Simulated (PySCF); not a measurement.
# C3H6BBr: the cost of one run

Computed with PySCF 2.14.0, with density-fitted response routines of our own, on a single molecule in the gas phase. Atoms count from 0, in the outputs and in this text.

### Step 1. The molecule as given

11 atoms, charge 0, multiplicity 1; geometry from: GFN2-xTB. The atoms were then displaced at random by about 0.01 Å, so the start is not that level's minimum.

Bonds of the start (Å): C0–C1 1.33, C1–C2 1.51, C2–B3 1.54, B3–Br4 1.86, C0–H5 1.10, C0–H6 1.07, C1–H7 1.07, C2–H8 1.08, C2–H9 1.09, B3–H10 1.20.

### Step 2. Optimising the geometry at PBE0-D3(BJ)/def2-SVP

The job: settings as JSON, then the geometry in Å.

```
{"job": {"xc": "PBE0", "basis": "def2-SVP", "d3": "d3bj", "grid": 1, "shake": 0.01, "kind": "geom"}, "charge": 0, "multiplicity": 1}
C      1.844120     0.412500     0.112020
C      0.740480    -0.281140     0.367390
C     -0.449080    -0.401340    -0.562830
B     -1.772410     0.150070    -0.013630
Br    -2.091090     0.471530     1.788330
H      1.933960     0.981750    -0.821800
H      2.648030     0.513740     0.806900
H      0.673370    -0.798290     1.306020
H     -0.190200     0.066810    -1.498110
H     -0.586290    -1.467730    -0.765630
H     -2.712770     0.326270    -0.734320
```

Run with:

```bash
$ OMP_NUM_THREADS=1 python probes_run.py task.json out
```

This one command runs all jobs of the session in turn.

Q: Estimate the wall time and peak memory of this first job on 1 thread of Arm Neoverse V2, shared host.

About 27 s, with a peak of 0.51 GiB.
